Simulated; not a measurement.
# Ta: one candidate structure, part 4 of 4

Where does Ta go from the start given, trigonal selenium type (P3_121, No. 152)?

DFT r2SCAN, scalar-relativistic, plane waves, PAW. The steps go on from the part before.

**5. Full relaxation**

Input file input.yaml:

```yaml
crystal:
  lattice:
    - [2.3171487167, 1.3378064354, 0.9751677099]
    - [-2.3171487167, 1.3378064354, 0.9751677099]
    - [0.0, -2.6756128707, 0.9751677099]
  atoms:
    - { symbol: Ta, position: [0.5, 0.5, 0.5] }
basis:
  ecutwfc: 500
kpoints:
  mp_grid: { grid: [24, 24, 24] }
hamiltonian:
  xc: r2scan
scf:
  occupations: { method: gaussian, width: 0.1 }
output:
  forces: true
  stress: true
  eigenvalues: true
relax:
  adjacent_minimum: "off"
  f_tol: 0.01
  max_steps: 80
  cell: { stress_tol: 0.05 }
```

Log:

```text
Warning: RAYON_NUM_THREADS=1 ignored (pool sized by the plan → 1); use --threads N
Engine: dft, aarch64-unknown-linux-gnu
Pseudopotentials: kind: paw
Pseudopotential: Ta, paw, valence charge 13, recommended cutoff 500 eV (meta_gga), Ta.paw
Functional definition: r2SCAN
  parameter k0 = 0.174
  parameter k1 = 0.065
  parameter a1 = 4.9479
  exchange = r2scan_x(k0 = k0, k1 = k1, a1 = a1)
  correlation = r2scan_c
Crystal: 1 atoms, lattice volume = 18.138 Å³
Basis set: ecut = 500 eV, 447 PW (Γ), exchange–correlation on 96×96×96 points (64 copies of the dense FFT grid, shifted against one another)
Bands: 11, of which v1, the nominal top of the filled ones, is band 7 counted from 1 (6 counted from 0)
Symmetry: 12 space group operations
Space group: R-3m (ITA 166), of the structure as read, at distance tolerance 2.6e-5 Å
k-points: 1313 of 13824
Non-local potential: Ta, projectors of the file, l = 0: 3, l = 1: 2, l = 2: 2, l = 3: 1
PAW form: soft (Blöchl's): semilocal exchange-correlation on the pseudo side does not see the compensation charge
PAW frozen core: Ta, regenerated for the run's functional (the file was generated under x = pbe(κ = 0.804, μ = 0.2195149727645171), c = pbe(β = 0.06672455060314922))
PAW one-centre angular grid: Ta, 590 points (default); XC on 160 Gauss nodes
Initial density: superposition of atomic densities (neutral atoms: chi_scale 0, normalization atom), corrected by the library's trained network
Initial wavefunctions: pseudopotential atomic-orbital guess
Functional: x = r2scan, c = r2scan; τ floored in thin density (d = 2e-4 eV/Å³)
SCF iter   1: F=—  HF=-9944.298051 eV  |F-HF|=—  |Δ(HF+E_count)|=         —  Δρ=6.11e-3  dr2=1.71e-3  dr2_τ=1.51e-2  ethr=1.77e-3  ⟨swp⟩=5.5  Hψ=86658  notcnv=0
preconditioner: auto → none  [metal: Δε(μ)=0.004 eV  Ē_g=8.700 eV  σ=0.100 eV  W_gap=0.02  n_scr=0 (ndim 8)  ℏωp=19.5 eV  f_vac=0.000  D(μ)=1.32/eV (n_scr^D=12)]
SCF iter   2: F=—  HF=-9944.314942 eV  |F-HF|=—  |Δ(HF+E_count)|=   1.69e-2  Δρ=3.55e-3  dr2=6.73e-4  dr2_τ=2.32e-4  ethr=1.31e-5  ⟨swp⟩=2.0  Hψ=33594  notcnv=0  defer=79
SCF iter   3: F=—  HF=-9944.315738 eV  |F-HF|=—  |Δ(HF+E_count)|=   7.96e-4  Δρ=3.73e-4  dr2=2.10e-5  dr2_τ=1.35e-5  ethr=5.17e-6  ⟨swp⟩=2.0  Hψ=20551  notcnv=0  defer=79
SCF iter   4: F=—  HF=-9944.315734 eV  |F-HF|=—  |Δ(HF+E_count)|=   4.20e-6  Δρ=1.58e-4  dr2=1.92e-6  dr2_τ=1.07e-6  ethr=1.62e-7  ⟨swp⟩=2.8  Hψ=22906  notcnv=0  defer=79
SCF iter   5: F=—  HF=-9944.315735 eV  |F-HF|=—  |Δ(HF+E_count)|=   8.97e-7  Δρ=7.95e-5  dr2=4.72e-7  dr2_τ=1.62e-7  ethr=1.47e-8  ⟨swp⟩=1.0  Hψ=14107  notcnv=0  defer=79
SCF iter   6: F=-9944.315735 eV  HF=-9944.315735 eV  |F-HF|=1.12e-8  |Δ(HF+E_count)|=   1.98e-7  Δρ=1.87e-5  dr2=2.93e-8  dr2_τ=1.48e-8  ethr=7.69e-10  ⟨swp⟩=3.9  Hψ=58722  notcnv=0
SCF 1 converged in 6 iterations: F = -9944.315735 eV  dr2 = 2.93e-8
relax step   1: F+E_penalty+E_count = -9944.31573518 eV  Δ(F+E_penalty+E_count) = +0.000e0 eV  max|allowed force component| = 0.000e0 eV/Å  Δτ_max = 0.0000 Å  P = -0.902 GPa  Ω = 18.138 Å³  (6 SCF iters, dr2 threshold 1.00e-7 eV, accepted)
Crystal: 1 atoms, lattice volume = 17.733 Å³
Basis set: ecut = 500 eV, 441 PW (Γ), exchange–correlation on 96×96×96 points (64 copies of the dense FFT grid, shifted against one another)
Initial density: handed on by an earlier stage of this run
Initial wavefunctions: those handed on with the density
iter 1 solved again at ethr=5.23e-5 eV; its pass at ethr=3.10e-3 eV (dr2=6.79e-3 eV) is discarded
SCF iter   1: F=—  HF=-9944.294818 eV  |F-HF|=—  |Δ(HF+E_count)|=         —  Δρ=6.92e-3  dr2=7.03e-3  dr2_τ=2.33e-2  ethr=5.23e-5  ⟨swp⟩=1.0  Hψ=105313  notcnv=0
preconditioner: auto → none  [metal: Δε(μ)=0.000 eV  Ē_g=8.896 eV  σ=0.100 eV  W_gap=0.00  n_scr=0 (ndim 8)  ℏωp=19.7 eV  f_vac=0.000  D(μ)=1.24/eV (n_scr^D=12)]
SCF iter   2: F=—  HF=-9944.316683 eV  |F-HF|=—  |Δ(HF+E_count)|=   2.19e-2  Δρ=2.13e-3  dr2=2.34e-4  dr2_τ=1.19e-4  ethr=5.23e-5  ⟨swp⟩=2.1  Hψ=26910  notcnv=0
SCF iter   3: F=—  HF=-9944.316955 eV  |F-HF|=—  |Δ(HF+E_count)|=   2.72e-4  Δρ=1.21e-3  dr2=7.58e-5  dr2_τ=3.69e-6  ethr=1.80e-6  ⟨swp⟩=1.8  Hψ=19470  notcnv=0
SCF iter   4: F=—  HF=-9944.317045 eV  |F-HF|=—  |Δ(HF+E_count)|=   9.03e-5  Δρ=5.17e-5  dr2=1.42e-7  dr2_τ=4.36e-8  ethr=5.83e-7  ⟨swp⟩=2.5  Hψ=21778  notcnv=0
SCF iter   5: F=-9944.317045 eV  HF=-9944.317045 eV  |F-HF|=4.76e-9  |Δ(HF+E_count)|=   2.04e-7  Δρ=8.80e-6  dr2=6.35e-9  dr2_τ=1.52e-9  ethr=7.69e-10  ⟨swp⟩=6.4  Hψ=71001  notcnv=0
SCF 2 converged in 5 iterations: F = -9944.317045 eV  dr2 = 6.35e-9
relax step   2: F+E_penalty+E_count = -9944.31704548 eV  Δ(F+E_penalty+E_count) = -1.310e-3 eV  max|allowed force component| = 0.000e0 eV/Å  Δτ_max = 0.0000 Å  P = +3.633 GPa  Ω = 17.733 Å³  energy of the carried Pulay correction = +1.618e-4 eV  (5 SCF iters, dr2 threshold 1.00e-7 eV, accepted)
Crystal: 1 atoms, lattice volume = 18.127 Å³
Basis set: ecut = 500 eV, 459 PW (Γ), exchange–correlation on 96×96×96 points (64 copies of the dense FFT grid, shifted against one another)
iter 1 solved again at ethr=6.02e-6 eV; its pass at ethr=3.10e-3 eV (dr2=7.82e-4 eV) is discarded
SCF iter   1: F=—  HF=-9944.311808 eV  |F-HF|=—  |Δ(HF+E_count)|=         —  Δρ=2.21e-3  dr2=7.96e-4  dr2_τ=6.81e-3  ethr=6.02e-6  ⟨swp⟩=1.9  Hψ=101750  notcnv=0
preconditioner: auto → none  [metal: Δε(μ)=0.004 eV  Ē_g=8.696 eV  σ=0.100 eV  W_gap=0.02  n_scr=0 (ndim 8)  ℏωp=19.5 eV  f_vac=0.000  D(μ)=1.29/eV (n_scr^D=12)]
SCF iter   2: F=—  HF=-9944.321023 eV  |F-HF|=—  |Δ(HF+E_count)|=   9.21e-3  Δρ=6.37e-4  dr2=2.42e-5  dr2_τ=1.63e-5  ethr=6.02e-6  ⟨swp⟩=2.0  Hψ=21761  notcnv=0
SCF iter   3: F=—  HF=-9944.321068 eV  |F-HF|=—  |Δ(HF+E_count)|=   4.54e-5  Δρ=3.73e-4  dr2=7.68e-6  dr2_τ=1.00e-6  ethr=1.86e-7  ⟨swp⟩=2.5  Hψ=22139  notcnv=0
SCF iter   4: F=-9944.321083 eV  HF=-9944.321083 eV  |F-HF|=3.71e-8  |Δ(HF+E_count)|=   1.45e-5  Δρ=2.56e-5  dr2=9.54e-8  dr2_τ=6.41e-8  ethr=7.69e-10  ⟨swp⟩=5.3  Hψ=84320  notcnv=0
SCF 3 converged in 4 iterations: F = -9944.321083 eV  dr2 = 9.54e-8
relax step   3: F+E_penalty+E_count = -9944.32108293 eV  Δ(F+E_penalty+E_count) = -4.037e-3 eV  max|allowed force component| = 0.000e0 eV/Å  Δτ_max = 0.0000 Å  P = -0.910 GPa  Ω = 18.127 Å³  energy of the carried Pulay correction = +8.924e-6 eV  (4 SCF iters, dr2 threshold 1.00e-7 eV, accepted)
Crystal: 1 atoms, lattice volume = 18.040 Å³
iter 1 solved again at ethr=2.21e-7 eV; its pass at ethr=3.10e-3 eV (dr2=2.88e-5 eV) is discarded
SCF iter   1: F=—  HF=-9944.320939 eV  |F-HF|=—  |Δ(HF+E_count)|=         —  Δρ=4.82e-4  dr2=3.54e-5  dr2_τ=3.30e-4  ethr=2.21e-7  ⟨swp⟩=2.2  Hψ=99855  notcnv=0
preconditioner: auto → none  [metal: Δε(μ)=0.002 eV  Ē_g=8.744 eV  σ=0.100 eV  W_gap=0.01  n_scr=0 (ndim 8)  ℏωp=19.5 eV  f_vac=0.000  D(μ)=1.27/eV (n_scr^D=12)]
SCF iter   2: F=—  HF=-9944.321396 eV  |F-HF|=—  |Δ(HF+E_count)|=   4.56e-4  Δρ=1.59e-4  dr2=1.50e-6  dr2_τ=8.08e-7  ethr=2.21e-7  ⟨swp⟩=2.0  Hψ=22593  notcnv=0
SCF iter   3: F=—  HF=-9944.321398 eV  |F-HF|=—  |Δ(HF+E_count)|=   2.61e-6  Δρ=9.28e-5  dr2=4.87e-7  dr2_τ=5.48e-8  ethr=7.69e-10  ⟨swp⟩=7.0  Hψ=74436  notcnv=0
SCF iter   4: F=-9944.321399 eV  HF=-9944.321399 eV  |F-HF|=4.72e-9  |Δ(HF+E_count)|=   8.38e-7  Δρ=5.90e-6  dr2=4.13e-9  dr2_τ=1.82e-9  ethr=7.69e-10  ⟨swp⟩=3.0  Hψ=58481  notcnv=0
SCF 4 converged in 4 iterations: F = -9944.321399 eV  dr2 = 4.13e-9
relax step   4: F+E_penalty+E_count = -9944.32139930 eV  Δ(F+E_penalty+E_count) = -3.164e-4 eV  max|allowed force component| = 0.000e0 eV/Å  Δτ_max = 0.0000 Å  P = +0.042 GPa  Ω = 18.040 Å³  energy of the carried Pulay correction = +4.168e-5 eV  (4 SCF iters, dr2 threshold 1.00e-7 eV, accepted)
Crystal: 1 atoms, lattice volume = 18.044 Å³
iter 1 solved again at ethr=1.44e-9 eV; its pass at ethr=3.10e-3 eV (dr2=1.87e-7 eV) is discarded
SCF iter   1: F=—  HF=-9944.321397 eV  |F-HF|=—  |Δ(HF+E_count)|=         —  Δρ=4.16e-5  dr2=2.68e-7  dr2_τ=1.06e-6  ethr=1.44e-9  ⟨swp⟩=2.1  Hψ=97772  notcnv=0
preconditioner: auto → none  [metal: Δε(μ)=0.013 eV  Ē_g=8.742 eV  σ=0.100 eV  W_gap=0.07  n_scr=0 (ndim 8)  ℏωp=19.5 eV  f_vac=0.000  D(μ)=1.27/eV (n_scr^D=12)]
SCF iter   2: F=-9944.321399 eV  HF=-9944.321399 eV  |F-HF|=1.59e-8  |Δ(HF+E_count)|=   1.29e-6  Δρ=1.35e-5  dr2=1.11e-8  dr2_τ=5.14e-9  ethr=8.97e-11  ⟨swp⟩=3.7  Hψ=60169  notcnv=0
SCF 5 converged in 2 iterations: F = -9944.321399 eV  dr2 = 1.11e-8
relax step   5: F+E_penalty+E_count = -9944.32139874 eV  Δ(F+E_penalty+E_count) = +5.631e-7 eV  max|allowed force component| = 0.000e0 eV/Å  Δτ_max = 0.0000 Å  P = +0.001 GPa  Ω = 18.044 Å³  energy of the carried Pulay correction = +4.022e-5 eV  (2 SCF iters, dr2 threshold 1.17e-8 eV, accepted)
Initial wavefunctions: pseudopotential atomic-orbital guess (no wavefunctions were taken with the density)
iter 1 solved again at ethr=2.35e-8 eV; its pass at ethr=3.10e-3 eV (dr2=3.06e-6 eV) is discarded
SCF iter   1: F=—  HF=-9944.321365 eV  |F-HF|=—  |Δ(HF+E_count)|=         —  Δρ=6.96e-5  dr2=7.13e-8  dr2_τ=6.13e-7  ethr=2.35e-8  ⟨swp⟩=3.4  Hψ=128999  notcnv=0
SCF iter   2: F=—  HF=-9944.321366 eV  |F-HF|=—  |Δ(HF+E_count)|=   1.15e-6  Δρ=3.48e-5  dr2=1.90e-8  dr2_τ=3.94e-8  ethr=5.48e-10  ⟨swp⟩=2.6  Hψ=22246  notcnv=0
SCF iter   3: F=—  HF=-9944.321367 eV  |F-HF|=—  |Δ(HF+E_count)|=   2.64e-7  Δρ=2.21e-6  dr2=8.56e-10  dr2_τ=7.71e-11  ethr=1.46e-10  ⟨swp⟩=2.3  Hψ=21634  notcnv=0
SCF iter   4: F=—  HF=-9944.321367 eV  |F-HF|=—  |Δ(HF+E_count)|=  5.28e-11  Δρ=9.49e-7  dr2=1.25e-10  dr2_τ=6.11e-12  ethr=6.59e-12  ⟨swp⟩=1.0  Hψ=14458  notcnv=0
SCF iter   5: F=-9944.321367 eV  HF=-9944.321367 eV  |F-HF|=0.00e0  |Δ(HF+E_count)|=  7.28e-11  Δρ=2.12e-7  dr2=6.40e-12  dr2_τ=1.16e-12  ethr=1.00e-12  ⟨swp⟩=4.0  Hψ=65783  notcnv=0
SCF 6 converged in 5 iterations: F = -9944.321367 eV  dr2 = 6.40e-12
relax step   6: F+E_penalty+E_count = -9944.32136664 eV  Δ(F+E_penalty+E_count) = +3.209e-5 eV  max|allowed force component| = 0.000e0 eV/Å  Δτ_max = 0.0000 Å  P = +0.001 GPa  Ω = 18.044 Å³  stress off target by 2.56e-3 GPa  SCF on the basis re-selected at this cell (its energy is not comparable with the rows above)  (5 SCF iters)
basis re-selected at this cell: Δ(F+E_penalty+E_count) = +3.209e-5 eV, ΔP = +0.000 GPa vs the last step (what re-selecting the basis moved, of the pressure what is left beyond the Pulay correction that the steps carried, after the strain that the cell walked since its last selection, with what the two solves' SCF thresholds leave and, on support functions, any second-order correction that the steps lacked; it is no measure of the basis error at this ecutwfc). This SCF's stress stands 2.56e-3 GPa from its target on what of the cell is left free (relax.cell.stress_tol is 5.00e-2 GPa) and its largest allowed force component is 0.00e0 eV/Å (relax.f_tol is 1.00e-2 eV/Å): within both
SCF converged after 5 iterations
Free energy (F): -9944.321367 eV
Harris-Foulkes:  -9944.321367 eV  (|F-HF|=0.00e0)
Internal energy: -9944.315000 eV  (E = F + TS)
E sigma→0 (E₀):  -9944.318183 eV
Entropy (-TS):   -0.006367 eV (-6.367 meV/atom)
Fermi energy:    18.436783 eV
--- Per-component energies (eV) ---
  E_band       = -116.973046
  E_kinetic    = 366.936678
  E_local      = -548.620553  (includes V_loc(G=0)·N_el)
  E_nonlocal   = 14.994070
  E_hartree    = 190.520155
  E_xc         = -204.403335
  E_vxc        = -222.056043  (∫ρ·V_xc dr)
  E_paw        = -8423.002844  (= ΣΔE_a)
  E_vpaw       = -120.488247  (= ΣTr[D̂ρ^β])
  E_aug_tail   = 0.000085  (compensation charges beyond the density's cutoff)
  E_vtau       = 11.220650  (kinetic-family band-sum trace: ∫τ·v_τ [+ j·A + Jᵃ·Aᵃ] dr)
  E_ewald      = -1339.982975
  E_core_change = -0.756280  (= ΣΔE_core)
  E_smearing   = -0.006367  (= −TS)
  E_closure    = 0.000000  (closes the sum)
  Σ components = -9944.321367   (vs F -9944.321367, Δ=0.00e0)
--- Forces (eV/Å), atoms counted from 1 ---
  atom   1  Ta     0.00000000     0.00000000    -0.00000000
  max |Σ_I F_I| component: 4.21e-30 eV/Å
--- Stress (GPa, compression-positive) ---
        0.002519      -0.000000       0.000000
       -0.000000       0.002519      -0.000000
        0.000000      -0.000000      -0.002562
  P = ⅓ Tr σ = 0.0008 GPa (0.008 kbar)
--- Band table (eV; the first three rows and the last of 1313) ---
  k-point 0: bands = ["-50.4599", "-15.7271", "-15.7270", "-15.7270", "10.1589", "19.2881", "19.2881", "19.2887", "22.7669", "22.7669", "33.7198"]
  k-point 1: bands = ["-50.4578", "-15.7498", "-15.7339", "-15.7271", "10.2398", "19.2337", "19.2728", "19.3671", "22.6736", "22.7659", "33.7944"]
  k-point 2: bands = ["-50.4515", "-15.8161", "-15.7542", "-15.7274", "10.4779", "19.0785", "19.2153", "19.6015", "22.4443", "22.7659", "33.9984"]
  k-point 1312: bands = ["-50.2412", "-16.5772", "-16.5772", "-16.5771", "14.5138", "14.5138", "25.5435", "25.5442", "25.5442", "27.3985", "27.3989"]
--- Relaxed structure (5 steps of the walk, 5 accepted, 1 SCFs on fresh bases) ---
  F+E_penalty+E_count = -9944.32136664 eV   max|allowed force component| = 0.000e0 eV/Å   (the final SCF, on the basis selected at the relaxed cell)
  cell:  # Å, volume = 18.0438 Å³
    - [2.3366811764148694, 1.3490835062297608, 0.953976974524438]
    - [-2.3366811764148694, 1.3490835062297608, 0.953976974524438]
    - [2.9973816271238105e-34, -2.6981670124106087, 0.95397697459361]
  atoms:
    - { symbol: Ta, position: [0.5, 0.5, 0.49999999999999983] }
```

Run time: 2.7 min. Hardware: 1 thread of an Arm CPU, shared host; peak memory 0.69 GiB.

Step by step:

```csv
step,E - E(step 1) (eV/cell),largest force component (eV/Å),pressure (GPa),volume (Å³)
1,0.0000,0.0000,-0.90,18.14
2,-0.0013,0.0000,3.63,17.73
3,-0.0053,0.0000,-0.91,18.13
4,-0.0057,0.0000,0.04,18.04
5,-0.0057,0.0000,0.00,18.04
6,-0.0056,0.0000,0.00,18.04
```

Step 1 is the start. Step 6 repeats the geometry before it on a plane-wave basis chosen anew for that cell, so its energy need not be comparable with the rows above.

Lengths and angles in the start's conventional setting:

|  | before | after | change |
| --- | --- | --- | --- |
| a (Å) | 4.634 | 4.673 | +0.8 % |
| b (Å) | 4.634 | 4.673 | +0.8 % |
| c (Å) | 2.926 | 2.862 | -2.2 % |
| volume (Å³/atom) | 18.14 | 18.04 | -0.5 % |
| shortest distance (Å) | 2.848 | 2.862 | +0.5 % |
| space group (0.01 Å) | R-3m | Im-3m | changed |

**6. Results**

The summary covers parts 1 to 4. Changes of volume or cell count from the first structure of part 1.

```
           quantity                                                                      value
cell (conventional)  a = 3.305 Å, b = 3.305 Å, c = 3.305 Å, α = 90.00°, β = 90.00°, γ = 90.00°
        space group                                                            Im-3m (No. 229)
             volume                                                              18.04 Å³/atom
    gap on the mesh                                                               none (metal)
```

In words: The structure ended in another space group than at the start: P3_121 to Im-3m. Spin-orbit coupling is left out for Ta.
